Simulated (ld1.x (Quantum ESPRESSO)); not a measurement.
**Promethium: generating and testing a PAW potential**

Task: generate the file, and judge it by its errors in other configurations, its logarithmic derivatives, its ghosts and its cutoff.

The numbers are computed with ld1.x (Quantum ESPRESSO) 7.5 (PBEsol, scalar-relativistic, spin-unpolarised reference atom).

## Step 1: The design

Typed settings, in words:

```json
{"element": "promethium (Pm, Z = 61)", "type": "PAW", "frozen core": "[Kr] 4d10", "valence charge": "15", "reference configuration": "4f5 5s2 5p6 5d0 6s2 6p0", "partial waves": "5s (bound): rcut 2.10, rcutus 2.70 bohr; 6s (bound): rcut 2.10, rcutus 2.70 bohr; 5p (bound): rcut 3.20, rcutus 3.40 bohr; 6p (bound, empty): rcut 3.20, rcutus 3.40 bohr; 5d (bound, empty): rcut 2.55, rcutus 3.50 bohr; 5d channel at 0.25 Ry: rcut 2.55, rcutus 3.50 bohr; 4f (bound): rcut 1.20, rcutus 1.30 bohr; 4f channel at 0.4 Ry: rcut 1.20, rcutus 1.30 bohr", "local potential": "all-electron potential smoothed inside 2.00 bohr (lloc = -1)", "core correction": "Bessel-smoothed model core inside 1.35 bohr", "augmentation charge": "BG, radius 1.00 bohr"}
```

The outer shells as boxes (Hund's rule for the drawing; the calculation is spin-unpolarised):

```
[Kr] core
4d [↑↓][↑↓][↑↓][↑↓][↑↓]
4f [↑ ][↑ ][↑ ][↑ ][↑ ][  ][  ]
5s [↑↓]
5p [↑↓][↑↓][↑↓]
5d [  ][  ][  ][  ][  ]
6s [↑↓]
6p [  ][  ][  ]
```

## Step 2: Generating the potential

The input, Pm.in:

```
 &input
   title='Pm', zed=61., rel=1, dft='PBESOL', iswitch=3,
   config='[Xe] 4f5 5d0 6s2 6p0',
   nld=4, rlderiv=3.80, eminld=-5.0, emaxld=5.0, deld=0.02
 /
 &inputp
   pseudotype=3, lpaw=.true., tm=.true., lloc=-1, rcloc=2.00,
   nlcc=.true., new_core_ps=.true., rcore=1.35,
   which_augfun='BG', rmatch_augfun=1.00,
   file_pseudopw='Pm.UPF', file_wfcaegen='ae.wfc', file_wfcncgen='nc.wfc', file_beta='beta', file_chi='chi', file_wfcusgen='us.wfc'
 /
8
5S  1  0   2.00   0.00  2.10  2.70  0.0
6S  2  0   2.00   0.00  2.10  2.70  0.0
5P  2  1   6.00   0.00  3.20  3.40  0.0
6P  3  1   0.00   0.00  3.20  3.40  0.0
5D  3  2   0.00   0.00  2.55  3.50  0.0
5D  3  2   0.00   0.25  2.55  3.50  0.0
4F  4  3   5.00   0.00  1.20  1.30  0.0
4F  4  3   0.00   0.40  1.20  1.30  0.0
 &test
   configts(1)='4f5 5s2 5p6 5d0 6s2 6p0'
 /
```

Command:

```sh
$ ld1.x < Pm.in > Pm.out
```

What the program wrote to Pm.out (without the banner and most projector matrices):

```text
     Program LD1 v.7.5
     --------------------------- All-electron run ----------------------------

     Pm
     scalar relativistic calculation

     atomic number is 61.00
     dft =PBESOL   lsd =0 sic =0 latt =0  beta=0.20 tr2=1.0E-14
     Exchange-correlation= PBESOL
                           (   1   4  10   8   0   0   0)
     mesh =1259 r(mesh) = 100.89962 a.u. xmin = -7.00 dx = 0.01250
     1 Ry =  13.60569312 eV, c = 137.03599908

     n l     nl                  e(Ry)          e(Ha)          e(eV)
     1 0     1S 1( 2.00)     -3307.7980     -1653.8990    -45004.8849
     2 0     2S 1( 2.00)      -537.8279      -268.9140     -7317.5214
     2 1     2P 1( 6.00)      -480.3455      -240.1727     -6535.4329
     3 0     3S 1( 2.00)      -117.2656       -58.6328     -1595.4799
     3 1     3P 1( 6.00)       -99.2193       -49.6096     -1349.9467
     4 0     4S 1( 2.00)       -23.2987       -11.6493      -316.9948
     4 1     4P 1( 6.00)       -17.3763        -8.6882      -236.4169
     3 2     3D 1(10.00)       -74.4760       -37.2380     -1013.2979
     5 0     5S 1( 2.00)        -3.0796        -1.5398       -41.8998
     5 1     5P 1( 6.00)        -1.6672        -0.8336       -22.6827
     4 2     4D 1(10.00)        -9.0146        -4.5073      -122.6504
     4 3     4F 1( 5.00)        -0.1609        -0.0804        -2.1889
     5 2     5D 1( 0.00)        -0.1337        -0.0668        -1.8190
     6 0     6S 1( 2.00)        -0.2617        -0.1308        -3.5602
     6 1     6P 1( 0.00)        -0.0885        -0.0442        -1.2039

     final scf error:  3.7E-15 reached in  30 iterations

     Etot =  -20033.942865 Ry,  -10016.971433 Ha, -272575.678671 eV

     Ekin =   21368.025949 Ry,   10684.012974 Ha,  290726.803703 eV
     Encl =  -48721.619738 Ry,  -24360.809869 Ha, -662891.406605 eV
     Eh   =    7769.673259 Ry,    3884.836630 Ha,  105711.790028 eV
     Exc  =    -450.022336 Ry,    -225.011168 Ha,   -6122.865797 eV

     normalization and overlap integrals

     s(1S/1S) =  1.000000  <r> =   0.0232  <r2> =    0.0007  r(max) =   0.0148
     s(2S/2S) =  1.000000  <r> =   0.0990  <r2> =    0.0116  r(max) =   0.0843
     s(2P/2P) =  1.000000  <r> =   0.0871  <r2> =    0.0093  r(max) =   0.0673
     s(3S/3S) =  1.000000  <r> =   0.2606  <r2> =    0.0776  r(max) =   0.2379
     s(3P/3P) =  1.000000  <r> =   0.2589  <r2> =    0.0777  r(max) =   0.2350
     s(4S/4S) =  1.000000  <r> =   0.5930  <r2> =    0.3969  r(max) =   0.5497
     s(4P/4P) =  1.000000  <r> =   0.6280  <r2> =    0.4485  r(max) =   0.5779
     s(3D/3D) =  1.000000  <r> =   0.2363  <r2> =    0.0657  r(max) =   0.1924
     s(5S/5S) =  1.000000  <r> =   1.4399  <r2> =    2.3337  r(max) =   1.2861
     s(5P/5P) =  1.000000  <r> =   1.6938  <r2> =    3.2656  r(max) =   1.4574
     s(4D/4D) =  1.000000  <r> =   0.6885  <r2> =    0.5502  r(max) =   0.6000
     s(4F/4F) =  1.000000  <r> =   1.0681  <r2> =    1.6274  r(max) =   0.6387
     s(5D/5D) =  1.000000  <r> =   3.3122  <r2> =   13.7275  r(max) =   2.2015
     s(6S/6S) =  1.000000  <r> =   4.3556  <r2> =   21.5269  r(max) =   3.7215
     s(6P/6P) =  1.000000  <r> =   6.0311  <r2> =   41.8377  r(max) =   4.9611

     ------------------------ End of All-electron run ------------------------

     --------------------- Generating PAW atomic setup --------------------

      Generating local potential from pseudized AE potential:
      Matching radius rcloc =   2.0000

      Local pseudo, rcloc= 1.992 Estimated cut-off energy=     6.30 Ry

      Computing core charge for nlcc:

       r > 1.35 : true rho core
      Core charge pseudized with two Bessel functions
      Integrated core pseudo-charge :   8.40
      Wfc-us  5S rcutus= 2.689  Estimated cut-off energy=     7.92 Ry
      Wfc-us  6S rcutus= 2.689  Estimated cut-off energy=    16.14 Ry
      Wfc-us  5P rcutus= 3.367  Estimated cut-off energy=     7.82 Ry
      Wfc-us  6P rcutus= 3.367  Estimated cut-off energy=    14.67 Ry
      Wfc-us  5D rcutus= 3.540  Estimated cut-off energy=     9.13 Ry
      Wfc-us  5D rcutus= 3.540  Estimated cut-off energy=    12.51 Ry
      Wfc-us  4F rcutus= 1.302  Estimated cut-off energy=    92.74 Ry
      Wfc-us  4F rcutus= 1.302  Estimated cut-off energy=    97.37 Ry

     Required augmentation: BG   radius:    1.000000
     Message from routine us2paw:
     WARNING: using Bloechl style augmentation functions is not a good idea, as analytical overlap are not implemented in pwscf: use BESSEL or GAUSS instead.
     Message from routine us2paw:
     WARNING: using Bloechl style augmentation functions is not a good idea, as analytical overlap are not implemented in pwscf: use BESSEL or GAUSS instead.
     Message from routine us2paw:
     WARNING: using Bloechl style augmentation functions is not a good idea, as analytical overlap are not implemented in pwscf: use BESSEL or GAUSS instead.
     Message from routine us2paw:
     WARNING: using Bloechl style augmentation functions is not a good idea, as analytical overlap are not implemented in pwscf: use BESSEL or GAUSS instead.
     [... 1 repeated line left out ...]
     WARNING: using Bloechl style augmentation functions is not a good idea, as analytical overlap are not implemented in pwscf: use BESSEL or GAUSS instead.
     [... 1 repeated line left out ...]
     WARNING: using Bloechl style augmentation functions is not a good idea, as analytical overlap are not implemented in pwscf: use BESSEL or GAUSS instead.
     [... 1 repeated line left out ...]
     WARNING: using Bloechl style augmentation functions is not a good idea, as analytical overlap are not implemented in pwscf: use BESSEL or GAUSS instead.
     [... 1 repeated line left out ...]
     WARNING: using Bloechl style augmentation functions is not a good idea, as analytical overlap are not implemented in pwscf: use BESSEL or GAUSS instead.
     [... 1 repeated line left out ...]
     WARNING: using Bloechl style augmentation functions is not a good idea, as analytical overlap are not implemented in pwscf: use BESSEL or GAUSS instead.
     [... 1 repeated line left out ...]
     WARNING: using Bloechl style augmentation functions is not a good idea, as analytical overlap are not implemented in pwscf: use BESSEL or GAUSS instead.
     [... 1 repeated line left out ...]
     WARNING: using Bloechl style augmentation functions is not a good idea, as analytical overlap are not implemented in pwscf: use BESSEL or GAUSS instead.
     [... 1 repeated line left out ...]
     WARNING: using Bloechl style augmentation functions is not a good idea, as analytical overlap are not implemented in pwscf: use BESSEL or GAUSS instead.
     [... 1 repeated line left out ...]
     WARNING: using Bloechl style augmentation functions is not a good idea, as analytical overlap are not implemented in pwscf: use BESSEL or GAUSS instead.
     [... 1 repeated line left out ...]
     WARNING: using Bloechl style augmentation functions is not a good idea, as analytical overlap are not implemented in pwscf: use BESSEL or GAUSS instead.
     [... 1 repeated line left out ...]
     WARNING: using Bloechl style augmentation functions is not a good idea, as analytical overlap are not implemented in pwscf: use BESSEL or GAUSS instead.
     [... 1 repeated line left out ...]
     WARNING: using Bloechl style augmentation functions is not a good idea, as analytical overlap are not implemented in pwscf: use BESSEL or GAUSS instead.
     [... 1 repeated line left out ...]
     WARNING: using Bloechl style augmentation functions is not a good idea, as analytical overlap are not implemented in pwscf: use BESSEL or GAUSS instead.
     [... 1 repeated line left out ...]
     WARNING: using Bloechl style augmentation functions is not a good idea, as analytical overlap are not implemented in pwscf: use BESSEL or GAUSS instead.
     [... 1 repeated line left out ...]
     WARNING: using Bloechl style augmentation functions is not a good idea, as analytical overlap are not implemented in pwscf: use BESSEL or GAUSS instead.
     [... 1 repeated line left out ...]
     WARNING: using Bloechl style augmentation functions is not a good idea, as analytical overlap are not implemented in pwscf: use BESSEL or GAUSS instead.
     [... 1 repeated line left out ...]
     WARNING: using Bloechl style augmentation functions is not a good idea, as analytical overlap are not implemented in pwscf: use BESSEL or GAUSS instead.
     [... 1 repeated line left out ...]
     WARNING: using Bloechl style augmentation functions is not a good idea, as analytical overlap are not implemented in pwscf: use BESSEL or GAUSS instead.
     [... 1 repeated line left out ...]
     WARNING: using Bloechl style augmentation functions is not a good idea, as analytical overlap are not implemented in pwscf: use BESSEL or GAUSS instead.
     [... 1 repeated line left out ...]
     WARNING: using Bloechl style augmentation functions is not a good idea, as analytical overlap are not implemented in pwscf: use BESSEL or GAUSS instead.
     [... 1 repeated line left out ...]
     WARNING: using Bloechl style augmentation functions is not a good idea, as analytical overlap are not implemented in pwscf: use BESSEL or GAUSS instead.
     [... 1 repeated line left out ...]
     WARNING: using Bloechl style augmentation functions is not a good idea, as analytical overlap are not implemented in pwscf: use BESSEL or GAUSS instead.
     [... 1 repeated line left out ...]
     WARNING: using Bloechl style augmentation functions is not a good idea, as analytical overlap are not implemented in pwscf: use BESSEL or GAUSS instead.
     [... 1 repeated line left out ...]
     WARNING: using Bloechl style augmentation functions is not a good idea, as analytical overlap are not implemented in pwscf: use BESSEL or GAUSS instead.
     [... 1 repeated line left out ...]
     WARNING: using Bloechl style augmentation functions is not a good idea, as analytical overlap are not implemented in pwscf: use BESSEL or GAUSS instead.
     [... 1 repeated line left out ...]
     WARNING: using Bloechl style augmentation functions is not a good idea, as analytical overlap are not implemented in pwscf: use BESSEL or GAUSS instead.
     Gaussians generated with zeta:    33.785156

     Estimated PAW energy = -561.673460 Ryd

     The PAW screened D coefficients
     3.15338     3.51766     0.00000     0.00000     0.00000     0.00000
     0.00000     0.00000
     3.51766     2.52540     0.00000     0.00000     0.00000     0.00000
     0.00000     0.00000
     0.00000     0.00000    -0.82023     0.87656     0.00000     0.00000
     0.00000     0.00000
     0.00000     0.00000     0.87656     1.02510     0.00000     0.00000
     0.00000     0.00000
     0.00000     0.00000     0.00000     0.00000    -0.02230     0.01685
     0.00000     0.00000
     0.00000     0.00000     0.00000     0.00000     0.01685     0.03542
     0.00000     0.00000
     0.00000     0.00000     0.00000     0.00000     0.00000     0.00000
    -3.93687    -2.20387
     0.00000     0.00000     0.00000     0.00000     0.00000     0.00000
    -2.20387    -1.23065

     The PAW descreened D coefficients (US)
     0.13307   -11.64861     0.00000     0.00000     0.00000     0.00000
     0.00000     0.00000
   -11.64861   -10.65975     0.00000     0.00000     0.00000     0.00000
     0.00000     0.00000
     0.00000     0.00000    24.09080    -8.94868     0.00000     0.00000
     0.00000     0.00000
     0.00000     0.00000    -8.94868   -16.06687     0.00000     0.00000
     0.00000     0.00000
     0.00000     0.00000     0.00000     0.00000     7.34081     5.39587
     0.00000     0.00000
     0.00000     0.00000     0.00000     0.00000     5.39587     3.97857
     0.00000     0.00000
     0.00000     0.00000     0.00000     0.00000     0.00000     0.00000
    13.41145     8.38711
     0.00000     0.00000     0.00000     0.00000     0.00000     0.00000
     8.38711     5.25160

     ------------------- End of pseudopotential generation -------------------

     [... the all-electron block is printed once more ...]


     Computing logarithmic derivative in   3.79201
     Computing logarithmic derivative in   3.79201
     Computing the partial wave expansion
     R is outside the sphere for l=    0 j= 0.00
     R is outside the sphere for l=    0 j= 0.00
     R is outside the sphere for l=    1 j= 0.00
     R is outside the sphere for l=    1 j= 0.00
     R is outside the sphere for l=    2 j= 0.00
     R is outside the sphere for l=    2 j= 0.00
     R is outside the sphere for l=    3 j= 0.00
     R is outside the sphere for l=    3 j= 0.00

     ---------------------- Testing the pseudopotential ----------------------

     Pm
     scalar relativistic calculation

     atomic number is 61.00   valence charge is 15.00
     dft = SLA  PW   PSX  PSC   lsd =0 sic =0 latt =0  beta=0.20 tr2=1.0E-14
     mesh =1259 r(mesh) = 100.89962 xmin = -7.00 dx = 0.01250

     n l     nl             e AE (Ry)        e PS (Ry)    De AE-PS (Ry)
     4 3     4F   1( 5.00)       -0.16088       -0.16100        0.00012
     1 0     5S   1( 2.00)       -3.07958       -3.07967        0.00009
     2 1     5P   1( 6.00)       -1.66715       -1.66724        0.00009
     3 2     5D   1( 0.00)       -0.13369       -0.13374        0.00005
     2 0     6S   1( 2.00)       -0.26167       -0.26169        0.00002
     3 1     6P   1( 0.00)       -0.08849       -0.08850        0.00002

     eps = 7.8E-15  iter = 21

     Etot =  -20033.942865 Ry,  -10016.971433 Ha, -272575.678671 eV
     Etotps =  -561.673468 Ry,    -280.836734 Ha,   -7641.956838 eV

     Ekin =     266.500091 Ry,     133.250045 Ha,    3625.918455 eV
     Encl =    -501.727409 Ry,    -250.863704 Ha,   -6826.349157 eV
     Ehrt =     123.575961 Ry,      61.787980 Ha,    1681.336599 eV
     Ecxc =    -450.022111 Ry,    -225.011055 Ha,   -6122.862735 eV
     (Ecc =     -15.779876 Ry,      -7.889938 Ha,    -214.696151 eV)

     ---------------------- End of pseudopotential test ----------------------
```

It took 1.7 s on 1 thread of Neoverse-V2, shared host. This counts the later configuration tests of the new file too.

Partial waves on a coarse radial grid (AE all-electron, PS pseudo):

```
r (bohr)    6p AE    6p PS    5d AE   5d PS
   0.175   0.0696   0.0290   0.1402  0.0008
   0.350  -0.0492   0.1109  -0.1165  0.0060
   0.525  -0.1024   0.2310  -0.2324  0.0194
   0.700  -0.0235   0.3679  -0.1456  0.0437
   0.875   0.0789   0.4977   0.0163  0.0801
   1.050   0.1507   0.5979   0.1778  0.1280
   1.225   0.1818   0.6521   0.3115  0.1852
   1.400   0.1782   0.6518   0.4119  0.2483
   1.575   0.1500   0.5979   0.4819  0.3130
   1.750   0.1062   0.4996   0.5271  0.3747
   1.925   0.0539   0.3718   0.5529  0.4293
   2.100  -0.0017   0.2320   0.5642  0.4734
   2.275  -0.0574   0.0964   0.5651  0.5051
   2.450  -0.1109  -0.0227   0.5586  0.5236
   2.625  -0.1612  -0.1191   0.5473  0.5300
   2.800  -0.2074  -0.1921   0.5328  0.5261
   2.975  -0.2495  -0.2460   0.5164  0.5148
   3.150  -0.2872  -0.2869   0.4989  0.4990
   3.325  -0.3207  -0.3207   0.4810  0.4811
   3.500  -0.3500  -0.3500   0.4627  0.4627
   3.675  -0.3754  -0.3754   0.4444  0.4444
   3.850  -0.3967  -0.3967   0.4261  0.4261
   4.025  -0.4144  -0.4144   0.4079  0.4079
   4.200  -0.4285  -0.4285   0.3898  0.3898
   4.375  -0.4393  -0.4393   0.3720  0.3720
   4.550  -0.4471  -0.4471   0.3545  0.3545
```

[end of part 1 of 2]
